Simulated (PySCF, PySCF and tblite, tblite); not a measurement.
# phenyl formate (C7H6O2): a path driven as rotation about a bond, and NMR exchange, part 2 of 2

PySCF and tblite. Atoms count from 0. Earlier steps stand in the parts before.

## 7. Shieldings, saddle of leg 1: PBE0/pcSseg-1

What the job is given:

```
{"job": {"kind": "nmr", "xc": "PBE0", "basis": "pcSseg-1", "pop": false}, "charge": 0, "multiplicity": 1}
O      3.319507    -1.309065    -0.263980
C      2.819645    -0.390208     0.295863
O      1.940849     0.469661    -0.268054
C      0.577387     0.277023    -0.175459
C     -0.238860     1.247816    -0.742712
C     -1.611609     1.106220    -0.673945
C     -2.173078     0.007855    -0.042444
C     -1.353252    -0.953975     0.519946
C      0.024185    -0.826907     0.457801
H      3.086710    -0.088873     1.330422
H      0.216163     2.094571    -1.230631
H     -2.245935     1.859130    -1.116647
H     -3.245720    -0.098050     0.008716
H     -1.782271    -1.813862     1.011730
H      0.666278    -1.581335     0.889392
```

Output:

```text
coarse grid: 13496 points
cycle   1  E = -420.0246514929  dE =  1.861e+00  |g| = 9.006e-01  |ddm| = 3.843e+00
cycle   2  E = -419.6361582291  dE =  3.885e-01  |g| = 1.689e+00  |ddm| = 1.697e+00
cycle   3  E = -420.1721577016  dE = -5.360e-01  |g| = 2.636e-01  |ddm| = 1.195e+00
cycle   4  E = -420.1846766863  dE = -1.252e-02  |g| = 8.419e-02  |ddm| = 2.460e-01
cycle   5  E = -420.1857211813  dE = -1.044e-03  |g| = 2.843e-02  |ddm| = 6.526e-02
cycle   6  E = -420.1858927250  dE = -1.715e-04  |g| = 6.631e-03  |ddm| = 2.661e-02
cycle   7  E = -420.1859019345  dE = -9.209e-06  |g| = 2.737e-03  |ddm| = 7.937e-03
final grid: 133104 points
cycle   8  E = -420.2601866966  dE = -1.322e-05  |g| = 1.433e-02  |ddm| = 4.090e-02
cycle   9  E = -420.2601149019  dE =  7.179e-05  |g| = 2.416e-02  |ddm| = 2.529e-02
cycle  10  E = -420.2602257938  dE = -1.109e-04  |g| = 2.170e-03  |ddm| = 1.600e-02
cycle  11  E = -420.2602267035  dE = -9.097e-07  |g| = 5.174e-04  |ddm| = 1.715e-03
cycle  12  E = -420.2602267490  dE = -4.548e-08  |g| = 1.801e-04  |ddm| = 5.503e-04
cycle  13  E = -420.2602267559  dE = -6.901e-09  |g| = 5.174e-05  |ddm| = 1.924e-04
cycle  14  E = -420.2602267565  dE = -5.837e-10  |g| = 2.005e-05  |ddm| = 6.021e-05
converged SCF energy = -420.2602267565

GIAO shielding tensors (ppm)
atom      isotropic    diamagn.    paramagn.     s11        s22        s33       span
  0 O     -240.180     396.438    -636.618   -619.541   -376.064    275.064    894.605
  1 C       17.848     246.369    -228.521    -96.301     73.610     76.233    172.534
  2 O       97.433     402.445    -305.011     38.538    114.203    139.559    101.021
  3 C       25.161     256.336    -231.175    -67.810     35.619    107.675    175.484
  4 C       64.597     252.486    -187.889    -23.568     48.138    169.220    192.787
  5 C       50.391     253.776    -203.385    -60.389     34.832    176.731    237.121
  6 C       59.260     254.015    -194.755    -49.046     46.071    180.756    229.802
  7 C       51.822     253.597    -201.775    -57.188     36.274    176.380    233.568
  8 C       69.514     259.199    -189.685    -17.292     55.910    169.925    187.217
  9 H       22.867      26.630      -3.762     19.416     22.676     26.510      7.094
 10 H       24.397      31.200      -6.803     20.795     24.491     27.904      7.110
 11 H       23.984      30.019      -6.035     20.779     24.425     26.748      5.969
 12 H       24.376      30.106      -5.731     21.194     25.141     26.792      5.598
 13 H       24.143      30.852      -6.709     20.806     24.571     27.052      6.245
 14 H       24.972      33.717      -8.745     20.635     24.910     29.370      8.735
```

It took 48 s on 1 thread of Intel Xeon at 2.70GHz, shared host; peak memory 0.87 GiB.

This run: HOMO -7.08 eV, LUMO -0.95 eV; dipole 2.59 D.

The fields below are evaluated on a grid from the run's orbitals.

Frontier orbitals at PBE0/pcSseg-1, with the share of their density that lies nearest to each atom:

```csv
orbital,energy (eV),lies on
HOMO,-7.08,"C3, C6 about 21 % each; O2 17 %; C4 11 %"
LUMO,-0.95,C1 39 %; O0 29 %; H9 9 %
```

ELF in a plane through or near 13 of the atoms.

Ten even steps from ' ' (0.00) to '@' (1.00):
```
                                                        
                                                        
                                                        
                        ..##@@%%--                      
                        ==@@@@@@%%    ::==..            
                ::--::  ::@@@@@@**  ..%%@@%%..          
              ..**%%##::  ++%%++++--**@@@@@@**          
          ......**%%%%==::**::++##**++@@@@@@--          
        ..--++==##==--%%::**%%==%%--++++++..            
        ..--++##++##++++::::--  ..##@@##--..            
      ..::--==::==--  ==%%@@++  ..++::::%%@@%%--        
      ..::::--++==  ..++--++++##++@@--==@@@@@@##        
        ........  ::@@@@@@==%%==@@==**--%%@@@@++        
                  ++@@@@@@++==++**%%==  ..**++          
                  ==@@@@##  ..%%@@@@@@..                
                    ----    ..@@@@@@@@--                
                              **@@@@**                  
                                                        
                                                        
                                                        
```
The map spans 12.1 Å across and 10.0 Å up, centred on the molecule. Atoms in the plane (x, y in Å): C1 (-2.9, 0.2), O2 (-1.8, 1.0), C3 (-0.5, 0.4), C4 (0.6, 1.4), C5 (1.9, 0.9), C6 (2.1, -0.5), C7 (1.1, -1.4), C8 (-0.2, -0.9), H10 (0.3, 2.4), H11 (2.7, 1.6), H12 (3.1, -0.8), H13 (1.3, -2.4), H14 (-1.1, -1.6).

On the surface of density 0.002 e/bohr³ the electrostatic potential runs from -1.38 V near O0 to 1.29 V near H9.

## 8. Shieldings, end: PBE0/pcSseg-1

What the job is given:

```
{"job": {"kind": "nmr", "xc": "PBE0", "basis": "pcSseg-1", "pop": false}, "charge": 0, "multiplicity": 1}
O      3.978977    -0.376098     0.096737
C      2.811521    -0.277250     0.308009
O      1.931294     0.062617    -0.629385
C      0.574568     0.063606    -0.351629
C     -0.181688     1.109339    -0.865837
C     -1.545954     1.137122    -0.644800
C     -2.154857     0.130638     0.087478
C     -1.397338    -0.913008     0.589422
C     -0.030526    -0.956221     0.369911
H      2.356488    -0.438883     1.308707
H      0.312367     1.882938    -1.431753
H     -2.134568     1.948835    -1.044104
H     -3.219808     0.156075     0.260179
H     -1.869395    -1.706004     1.149346
H      0.554738    -1.786149     0.737139
```

Output:

```text
coarse grid: 13496 points
cycle   1  E = -420.0380389459  dE =  1.868e+00  |g| = 8.994e-01  |ddm| = 3.843e+00
cycle   2  E = -419.6082055891  dE =  4.298e-01  |g| = 1.744e+00  |ddm| = 1.969e+00
cycle   3  E = -420.1829246443  dE = -5.747e-01  |g| = 2.777e-01  |ddm| = 1.468e+00
cycle   4  E = -420.1968803070  dE = -1.396e-02  |g| = 9.166e-02  |ddm| = 2.571e-01
cycle   5  E = -420.1981550659  dE = -1.275e-03  |g| = 2.839e-02  |ddm| = 6.746e-02
cycle   6  E = -420.1983297071  dE = -1.746e-04  |g| = 6.504e-03  |ddm| = 2.784e-02
cycle   7  E = -420.1983382554  dE = -8.548e-06  |g| = 2.764e-03  |ddm| = 7.656e-03
final grid: 133104 points
cycle   8  E = -420.2726896189  dE = -1.738e-05  |g| = 1.394e-02  |ddm| = 4.081e-02
cycle   9  E = -420.2726262269  dE =  6.339e-05  |g| = 2.288e-02  |ddm| = 2.702e-02
cycle  10  E = -420.2727270458  dE = -1.008e-04  |g| = 2.256e-03  |ddm| = 1.718e-02
cycle  11  E = -420.2727280362  dE = -9.904e-07  |g| = 5.440e-04  |ddm| = 1.837e-03
cycle  12  E = -420.2727280868  dE = -5.052e-08  |g| = 1.920e-04  |ddm| = 5.629e-04
cycle  13  E = -420.2727280947  dE = -7.901e-09  |g| = 5.034e-05  |ddm| = 2.094e-04
cycle  14  E = -420.2727280952  dE = -5.346e-10  |g| = 2.174e-05  |ddm| = 6.034e-05
converged SCF energy = -420.2727280952

GIAO shielding tensors (ppm)
atom      isotropic    diamagn.    paramagn.     s11        s22        s33       span
  0 O     -136.383     393.327    -529.711   -463.331   -233.045    287.226    750.557
  1 C       24.131     249.677    -225.547    -79.683     63.202     88.873    168.556
  2 O       68.105     401.952    -333.847   -116.035    124.353    195.997    312.032
  3 C       27.298     256.357    -229.059    -67.136     36.397    112.633    179.768
  4 C       60.256     251.980    -191.724    -31.272     43.689    168.350    199.623
  5 C       50.601     253.947    -203.346    -59.444     33.944    177.304    236.748
  6 C       55.566     253.846    -198.280    -54.513     40.467    180.744    235.257
  7 C       51.666     253.674    -202.007    -57.472     35.523    176.949    234.421
  8 C       64.680     255.676    -190.996    -25.924     50.190    169.774    195.698
  9 H       23.325      28.837      -5.511     19.340     24.183     26.453      7.113
 10 H       24.139      31.110      -6.971     20.331     24.246     27.840      7.509
 11 H       23.909      29.878      -5.970     20.578     24.424     26.724      6.146
 12 H       24.138      29.830      -5.692     20.924     24.711     26.778      5.854
 13 H       23.993      30.308      -6.315     20.574     24.447     26.957      6.383
 14 H       24.568      32.139      -7.571     20.606     24.749     28.350      7.744
```

Wall time 45 s (1 thread of Intel Xeon at 2.70GHz, shared host); peak memory 0.87 GiB.

This run: HOMO -7.53 eV, LUMO -0.79 eV; dipole 4.23 D.

## 9. The path in numbers

What the job is given:

```
{"job": {"smiles": "O=COc1ccccc1", "charge": 0, "mult": 1, "motion": "rotation", "what": "ester", "atoms": [1, 2], "drives": [{"terms": [["t", [0, 1, 2, 3], 0.5], ["t", [9, 1, 2, 3], 0.5]], "by": 180, "n": 12}], "study": "path", "level": {"kind": "nmr", "xc": "PBE0", "basis": "pcSseg-1"}, "fields": [270, 400, 700], "first": 3, "seed": 620, "kind": "path"}, "charge": 0, "multiplicity": 1}
O      2.634752    -0.930712     1.374577
C      2.832135    -0.226796     0.430729
O      1.949626     0.347966    -0.370447
C      0.572039     0.177063    -0.221784
C     -0.215628     1.248650    -0.625353
C     -1.591987     1.151843    -0.550103
C     -2.182051    -0.008442    -0.075377
C     -1.390531    -1.072924     0.317874
C     -0.009549    -0.991370     0.246004
H      3.837761     0.071976     0.082600
H      0.264644     2.142004    -0.992548
H     -2.204052     1.984759    -0.861477
H     -3.257234    -0.082213    -0.014484
H     -1.846291    -1.980421     0.683819
H      0.601951    -1.823392     0.554058
```

Output:

```text
stationary points (kcal/mol above the start)
  n  kind          group   xTB      DFT    lowest mode
  0  minimum      C1       0.00     0.00      23.3
  1  saddle       C1      11.65     9.95    -260.8
  2  minimum      C1       3.36     2.11      80.1

GFN2-xTB energies: T/K, barrier G, reaction G (kcal/mol), k forward, k back (1/s)
 150.00    10.95     3.28   0.000352       21.3
 200.00    11.01     3.30       3.92   1.56e+04
 250.00    11.08     3.30   1.08e+03   8.34e+05
 298.15    11.16     3.31   4.12e+04    1.1e+07
 350.00    11.25     3.31   6.86e+05   8.03e+07
 400.00    11.36     3.31   5.21e+06   3.37e+08
 500.00    11.58     3.32      9e+07   2.53e+09

PBE0/pcSseg-1 + D3(BJ) energies: T/K, barrier G, reaction G (kcal/mol), k forward, k back (1/s)
 150.00     9.25     2.04      0.106       97.8
 200.00     9.30     2.05        283    4.9e+04
 250.00     9.38     2.06   3.31e+04   2.08e+06
 298.15     9.46     2.06   7.28e+05   2.36e+07
 350.00     9.55     2.07   7.91e+06   1.54e+08
 400.00     9.65     2.07   4.43e+07   5.97e+08
 500.00     9.88     2.07   4.99e+08      4e+09
```

Barriers by level (kcal/mol; entropies in cal/(mol K)). Zero-point and thermal terms come from xTB in every row. ΔG‡ leaves symmetry out; the rate counts one path; effective ΔG‡, where given, is the barrier that would give that rate by Eyring's equation alone:

```csv
level,ΔE‡,with zero-point,ΔH‡,ΔS‡,ΔG‡ (298 K),ΔE of reaction,k at 298 K (1/s),effective ΔG‡
GFN2-xTB,11.65,10.86,10.60,-1.9,11.16,3.36,4.1e+04,11.16
PBE0/pcSseg-1 + D3(BJ),9.95,9.15,8.90,-1.9,9.46,2.11,7.3e+05,9.46
```

Sites that the driver pairs across this motion, and where their lines would merge (no couplings; faster rotations or exchange between molecules can average them sooner):

```csv
nucleus,sites: shielding (ppm),proton frequency (MHz),spread (Hz),coalescence (K),lines at 298 K
17O,O0: -109.9; O0 (end): -136.4,700,2517,not given,–
17O,O2: 87.4; O2 (end): 68.1,700,1835,not given,–
13C,C8: 59.5; C8 (end): 64.7,700,920,not given,–
1H,H14: 23.28; H14 (end): 24.57,700,899,not given,–
13C,C3: 29.2; C3 (end): 27.3,700,330,not given,–
13C,C5: 52.2; C5 (end): 50.6,700,290,not given,–
13C,C4: 61.3; C4 (end): 60.3,700,191,not given,–
13C,C7: 52.4; C7 (end): 51.7,700,133,not given,–
```

A dash: the driver gave no coalescence for this row (it judged the minor form too scarce).

Rows that set an atom against itself at the end compare its shielding in the two forms.

Lines of quadrupolar nuclei are broad, so their coalescence could hardly be seen.

## 10. What came out

This closing draws on all 2 parts.

| quantity | value |
| --- | --- |
| barrier (PBE0/pcSseg-1 + D3(BJ)) | ΔE‡ 9.9, ΔG‡(298 K) 9.5 kcal/mol |
| barrier (GFN2-xTB) | ΔE‡ 11.7 kcal/mol |
| rate at 298 K | 7.3e+05 s⁻¹ |
| end of the path | 2.1 kcal/mol from the start |

**Reading.** DFT puts the top 9.9 kcal/mol above the start (xTB: 11.7); the rate from the DFT barrier is 7.3e+05 s⁻¹ at 298 K. An error of 1.4 kcal/mol changes that rate tenfold.
